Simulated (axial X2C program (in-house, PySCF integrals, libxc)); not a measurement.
# WP⁺: from the state search to constants, part 2 of 2

Computed with an in-house X2C program for linear molecules on PySCF integrals; all-electron X2C, W dyall-cv3z, P dyall-v3z. The steps go on from the part before.

**9. PBE0, 2c**

State followed: Ω = 1 (excess of +ω over −ω: ω = -1/2, ω = 3/2). The scan is laid around 2.102 Å, a first estimate of the minimum, and this SCF restarts from the orbitals of the search.

The SCF at the reference distance of 2.102 Å:

```text
two-component X2C + atomic mean field  PBE0
basis functions 231  fitting functions 1184  grid points 5078
iter        total energy     max residual
   1     -16483.992796959     2.37e-05
   2     -16483.992797019     2.06e-05
   3     -16483.992797042     2.75e-05
   4     -16483.992797076     1.49e-05
   5     -16483.992797103     3.81e-06
   6     -16483.992797107     1.42e-06
   7     -16483.992797107     1.30e-06
converged
one-electron -23141.75666748  Coulomb 6743.79535588  exact exchange -86.43702224  xc functional -264.98161604  nuclear repulsion 279.44181928  atomic mean-field constant -14.05466650
```

Along the bond, energies from the lowest point:

```
R (Å)  E (eV)  μ (D)  HOMO (eV)  LUMO (eV)  iterations
1.913  0.6012  -1.13     -12.92     -10.16          15
1.976  0.2216  -1.16     -12.97     -10.18          15
2.039  0.0385  -1.15     -13.01     -10.20          14
2.102  0.0000  -1.13     -13.03     -10.22           7
2.176  0.0773  -1.08     -13.03     -10.26          15
2.249  0.2332  -1.02     -12.96     -10.29          14
2.344  0.4918  -0.94     -12.84     -10.32          14
```

Dipoles are positive if P is the positive end and refer to the centre of mass.

Outer spinors at the reference distance:

```json
{"ω": "1/2", "occupied": "yes", "ε (eV)": "-21.82", "atomic character": "61% P s, 14% W d, 11% W p", "λ mixture": "100% σ"}
{"ω": "-1/2", "occupied": "yes", "ε (eV)": "-21.09", "atomic character": "59% P s, 16% W d, 11% W s", "λ mixture": "100% σ"}
{"ω": "1/2", "occupied": "yes", "ε (eV)": "-14.02", "atomic character": "69% W d, 24% P p, 3% P d", "λ mixture": "88% π, 12% σ"}
{"ω": "3/2", "occupied": "yes", "ε (eV)": "-13.96", "atomic character": "96% W d, 3% P p", "λ mixture": "91% δ, 9% π"}
{"ω": "-1/2", "occupied": "yes", "ε (eV)": "-13.88", "atomic character": "52% W d, 34% P p, 7% P s", "λ mixture": "86% σ, 14% π"}
{"ω": "-3/2", "occupied": "yes", "ε (eV)": "-13.66", "atomic character": "70% W d, 24% P p, 3% P d", "λ mixture": "99% π, 1% δ"}
{"ω": "1/2", "occupied": "yes", "ε (eV)": "-13.52", "atomic character": "57% P p, 24% W d, 8% W s", "λ mixture": "89% σ, 11% π"}
{"ω": "-1/2", "occupied": "yes", "ε (eV)": "-13.39", "atomic character": "48% P p, 36% W d, 4% W s", "λ mixture": "79% π, 21% σ"}
{"ω": "3/2", "occupied": "yes", "ε (eV)": "-13.23", "atomic character": "45% W d, 45% P p, 3% W p", "λ mixture": "92% π, 8% δ"}
{"ω": "-1/2", "occupied": "yes", "ε (eV)": "-13.03", "atomic character": "52% W s, 23% W d, 21% P p", "λ mixture": "93% σ, 7% π"}
{"ω": "-5/2", "occupied": "no", "ε (eV)": "-10.22", "atomic character": "99% W d", "λ mixture": "100% δ"}
{"ω": "1/2", "occupied": "no", "ε (eV)": "-9.11", "atomic character": "48% W s, 39% W d, 8% P p", "λ mixture": "96% σ, 4% π"}
{"ω": "-3/2", "occupied": "no", "ε (eV)": "-8.86", "atomic character": "89% W d, 6% P p, 2% W p", "λ mixture": "90% δ, 10% π"}
{"ω": "1/2", "occupied": "no", "ε (eV)": "-8.58", "atomic character": "37% P p, 34% W p, 20% W d", "λ mixture": "94% π, 6% σ"}
```

PBE0 fields in the half plane through the axis: z from -2.4 to 4.5 Å across, distance from the axis 0.15 to 2.25 Å upwards; W lies at z = 0 and P at z = 2.102 Å; the ELF is damped to zero where the density is low.

log10 density (e/bohr³). Ten even steps from '0' (-4.90 ) to '9' (1.80 ):
```
001122222222222222211000
011222333333333333221100
112233344444444333332210
122334444444444444433211
123344555555555554443221
223345566655555555544321
223445677766566665544322
223456789876667976554322
```

ELF. Ten even steps from '0' (0.00 ) to '9' (0.96 ):
```
000001111111110000000000
000012222222322221100000
000123333334554444431000
000123332235676677764200
001122233235787789987510
001122455534786479998730
001124643454750206999850
001125652554617671999861
```

Re = 2.091 Å, ωe = 521 cm⁻¹, ωexe = 3.76 cm⁻¹, Be = 0.1454 cm⁻¹, De = 3.63 eV, μ = -1.14 D.

**10. HF, 2c**

The SCF at the reference distance of 2.102 Å:

```text
two-component X2C + atomic mean field  HF
basis functions 231  fitting functions 1184  grid points 5078
iter        total energy     max residual
   1     -16478.322247797     9.79e-01
   2     -16478.373022660     1.98e-02
   3     -16478.379780010     2.01e-02
   4     -16478.383976546     8.34e-03
   5     -16478.388627426     7.96e-03
   6     -16478.394198261     6.20e-03
   7     -16478.398815930     1.55e-03
   8     -16478.398948619     1.37e-03
   9     -16478.399145624     3.45e-04
  10     -16478.399179963     1.72e-04
  11     -16478.399191735     1.17e-04
  12     -16478.399195680     8.58e-05
  13     -16478.399197014     4.69e-05
  14     -16478.399197782     2.93e-05
  15     -16478.399198017     2.34e-05
  16     -16478.399198144     1.77e-05
  17     -16478.399198196     1.06e-05
  18     -16478.399198216     5.78e-06
  19     -16478.399198222     3.31e-06
  20     -16478.399198224     2.16e-06
converged
one-electron -23143.67315740  Coulomb 6746.00036839  exact exchange -346.11356199  xc functional 0.00000000  nuclear repulsion 279.44181928  atomic mean-field constant -14.05466650
```

No constants are quoted: the lowest point is the long end of the scan.

**11. M06, 2c**

The SCF at the reference distance of 2.102 Å:

```text
two-component X2C + atomic mean field  M06
basis functions 231  fitting functions 1184  grid points 5078
iter        total energy     max residual
   1     -16484.556602684     5.61e-01
   2     -16484.566020947     5.99e-03
   3     -16484.566113506     5.65e-03
   4     -16484.566962132     2.11e-03
   5     -16484.567103418     1.20e-03
   6     -16484.567208445     1.27e-03
   7     -16484.567306299     1.08e-03
   8     -16484.567434640     9.92e-04
   9     -16484.567522568     7.65e-04
  10     -16484.567613332     5.67e-04
  11     -16484.567662328     5.50e-04
  12     -16484.567699453     5.56e-04
  13     -16484.567702692     4.77e-04
  14     -16484.567721476     5.02e-04
  15     -16484.567733206     5.04e-04
  16     -16484.567741992     5.07e-04
  17     -16484.567741660     4.86e-04
  18     -16484.567723833     4.68e-04
  19     -16484.567703765     4.96e-04
  20     -16484.567668467     5.21e-04
  21     -16484.567632962     5.15e-04
  22     -16484.567668883     4.80e-04
  23     -16484.567651362     4.47e-04
  24     -16484.567628476     5.15e-04
  25     -16484.567636730     4.17e-04
  26     -16484.567648150     4.24e-04
  27     -16484.567636002     4.67e-04
  28     -16484.567611641     4.91e-04
  29     -16484.567607474     4.20e-04
  30     -16484.567617456     4.26e-04
  31     -16484.567640469     4.73e-04
  32     -16484.567652226     4.71e-04
  33     -16484.567676859     5.22e-04
  34     -16484.567703932     5.58e-04
  35     -16484.567664897     5.18e-04
  36     -16484.567576374     7.99e-04
  37     -16484.567584094     5.42e-04
  38     -16484.567525608     6.74e-04
  39     -16484.567518119     6.04e-04
  40     -16484.567504114     6.09e-04
  41     -16484.567476229     6.53e-04
  42     -16484.567462343     6.74e-04
  43     -16484.567517523     5.55e-04
  44     -16484.567624178     7.23e-04
  45     -16484.567709180     7.58e-04
  46     -16484.567679550     5.46e-04
  47     -16484.567633282     6.78e-04
  48     -16484.567612608     6.10e-04
  49     -16484.567596950     5.82e-04
  50     -16484.567593717     5.12e-04
  51     -16484.567566687     5.97e-04
  52     -16484.567510470     7.41e-04
  53     -16484.567484674     6.85e-04
  54     -16484.567516661     5.04e-04
  55     -16484.567598438     6.01e-04
  56     -16484.567641114     5.83e-04
  57     -16484.567688326     6.18e-04
  58     -16484.567689360     5.33e-04
  59     -16484.567637650     6.50e-04
  60     -16484.567654793     4.93e-04
  61     -16484.567610021     6.30e-04
  62     -16484.567538142     7.96e-04
  63     -16484.567517080     6.62e-04
  64     -16484.567633219     6.10e-04
  65     -16484.567592310     5.34e-04
  66     -16484.567585505     5.00e-04
  67     -16484.567647274     5.46e-04
  68     -16484.567666410     5.06e-04
  69     -16484.567675645     4.93e-04
  70     -16484.567612710     6.30e-04
  71     -16484.567641697     5.00e-04
  72     -16484.567597241     5.87e-04
  73     -16484.567594950     4.76e-04
  74     -16484.567565390     4.82e-04
  75     -16484.567554706     4.44e-04
  76     -16484.567575534     4.46e-04
  77     -16484.567574729     4.17e-04
  78     -16484.567608801     4.80e-04
  79     -16484.567605780     4.16e-04
  80     -16484.567641818     5.00e-04
NOT converged
one-electron -23141.08230193  Coulomb 6743.13243183  exact exchange -93.35521137  xc functional -258.64971313  nuclear repulsion 279.44181928  atomic mean-field constant -14.05466650
```

No constants are quoted: the points don't follow one smooth fit.

**12. Correlated methods, 2c**

Correlated methods: 10 electrons correlated (frozen shells, counted by type: W 5 s, 4 p, 2 d, 1 f; P 2 s, 1 p), 286 virtual spinors in MP2, 90 natural virtuals in coupled cluster.

Output of the correlated part at 2.102 Å:

```text
correlated 10  virtual 286  natural virtual 90  E(MP2) -0.216494333  MP2 remainder -0.008257022
iter   CCSD correlation   residual
   1     -0.219789635   1.55e-01
   2     -0.229860373   9.51e-02
   3     -0.239420209   6.64e-02
   4     -0.245374539   4.08e-02
   5     -0.248117937   1.85e-02
   6     -0.248455704   6.74e-03
   7     -0.248634734   2.42e-03
   8     -0.248593676   9.95e-04
   9     -0.248593892   4.41e-04
  10     -0.248596769   1.88e-04
  11     -0.248595633   8.80e-05
  12     -0.248596780   4.53e-05
  13     -0.248595891   2.48e-05
  14     -0.248596391   1.37e-05
  15     -0.248596597   5.42e-06
  16     -0.248596746   2.51e-06
  17     -0.248596813   1.22e-06
  18     -0.248596812   5.94e-07
(T) -0.016970456  T1 0.1236  D1 0.2020  max T2 0.087
```

MP2: No constants are quoted: the reference is strongly spin-contaminated.

CCSD: Re = 2.106 Å, ωe = 497 cm⁻¹, ωexe = 3.83 cm⁻¹, Be = 0.1434 cm⁻¹, De = 2.88 eV. T1 at Re = 0.087 (Lee–Taylor, the printed value over √2).

CCSD(T): No constants are quoted: the points don't follow one smooth fit.

**13. A higher determinant, 2c**

State: Ω = 1 (excess of +ω over −ω: ω = -3/2, ω = 5/2).

Output at the reference distance:

```text
two-component X2C + atomic mean field  PBE0
basis functions 231  fitting functions 1184  grid points 5078
iter        total energy     max residual
   1     -16483.974121208     2.00e-05
   2     -16483.974121240     1.97e-05
   3     -16483.974121248     1.78e-05
   4     -16483.974121270     8.97e-06
   5     -16483.974121280     6.24e-06
   6     -16483.974121282     1.65e-06
   7     -16483.974121283     1.28e-06
converged
one-electron -23144.97049711  Coulomb 6747.11496023  exact exchange -86.45866291  xc functional -265.04707426  nuclear repulsion 279.44181928  atomic mean-field constant -14.05466650
```

```
R (Å)  E above the lowest PBE0 point (eV)
1.913                               1.168
1.976                               0.780
2.039                               0.576
2.102                               0.508
2.176                               0.549
2.249                               0.671
2.344                               0.889
```

Re = 2.111 Å, ωe = 484 cm⁻¹, ωexe = 3.35 cm⁻¹, Be = 0.1427 cm⁻¹, μ = -1.91 D. Te = 0.51 eV.

**14. The 2c curves together**

Energy (eV) of the followed determinant, 2c, from each level's lowest point:

```
R (Å)   PBE0     HF  MP2 (spin-contaminated)   CCSD  CCSD(T)    M06
1.913  0.601  1.781                    0.234  0.664    0.641  0.621
1.976  0.222  1.207                    0.066  0.267    0.247  0.228
2.039  0.039  0.783                    0.001  0.063    0.051  0.031
2.102  0.000  0.477                    0.000  0.000    0.000    n/a
2.176  0.077  0.236                    0.052  0.051    0.075  0.000
2.249  0.233  0.090                    0.147  0.180    0.233  0.157
2.344  0.492  0.000                    0.314  0.405    0.496  0.435
```

The whole job took 4.8 min on 1 thread of Arm Neoverse V1, shared host.

**15. What came out**

This closing draws on all 2 parts.

Lowest determinant that the search found at its distance, spin-free: M_S = 1, Λ = 2 (beyond closed shells: σα, δ+α).

Lowest determinant that the search found at its distance, 2c: Ω = 1 (excess of +ω over −ω: ω = -1/2, ω = 3/2).

| Hamiltonian | level | Re (Å) | ωe (cm⁻¹) | De (eV) | μ (D) |
| --- | --- | --- | --- | --- | --- |
| spin-free | PBE0 | 2.086 | 533 | 3.57 | -1.12 |
| spin-free | CCSD | 2.102 | 500 | 2.91 | n/a |
| spin-free | CCSD(T) | 2.093 | 528 | 3.25 | n/a |
| 2c | PBE0 | 2.091 | 521 | 3.63 | -1.14 |
| 2c | CCSD | 2.106 | 497 | 2.88 | n/a |

Dipoles are positive if P is the positive end and refer to the centre of mass. No constants: spin-free HF (the lowest point is the long end of the scan); spin-free MP2 (the reference is strongly spin-contaminated); spin-free M06 (the solution changes its character somewhere along the scan, so the fit is set aside); 2c HF (the lowest point is the long end of the scan); 2c MP2 (the reference is strongly spin-contaminated); 2c CCSD(T) (the points don't follow one smooth fit); 2c M06 (the points don't follow one smooth fit).

Time per point (s) on 1 thread of Arm Neoverse V1, shared host (2c runs; CCSD comes with the CCSD(T) run); the times are rough: PBE0 1.3.

What this shows: At CCSD, going from spin-free to two-component changes Re by +4 mÅ, ωe by -0.6 %, which is small (part of it comes from the scalar share of the two-electron terms). De moves by -0.02 eV; both De rest on single-determinant atoms, which can miss part of an open shell's spin–orbit lowering.

De refers to W+ + P, each in the lowest determinant found, which need not be this curve's own limit. Each curve is one determinant whose occupation by symmetry is held fixed; it was picked as the lowest of a PBE0 search that is not exhaustive. Dissociation energies refer to the lowest single-determinant-based atoms at the same level and basis. Density functionals use the spin component along the axis (collinear). Coupled cluster ran in a truncated set of natural virtual spinors; the MP2 energy of the rest was added. With several unpaired electrons one determinant need not be a pure state. The spin-free determinant is spin-contaminated at some levels. With the outer-core shells frozen, correlated bond lengths of heavy atoms tend to come out a few hundredths of an ångström too long. T1 at Re is 0.089 (Lee–Taylor), above the customary mark of 0.02.
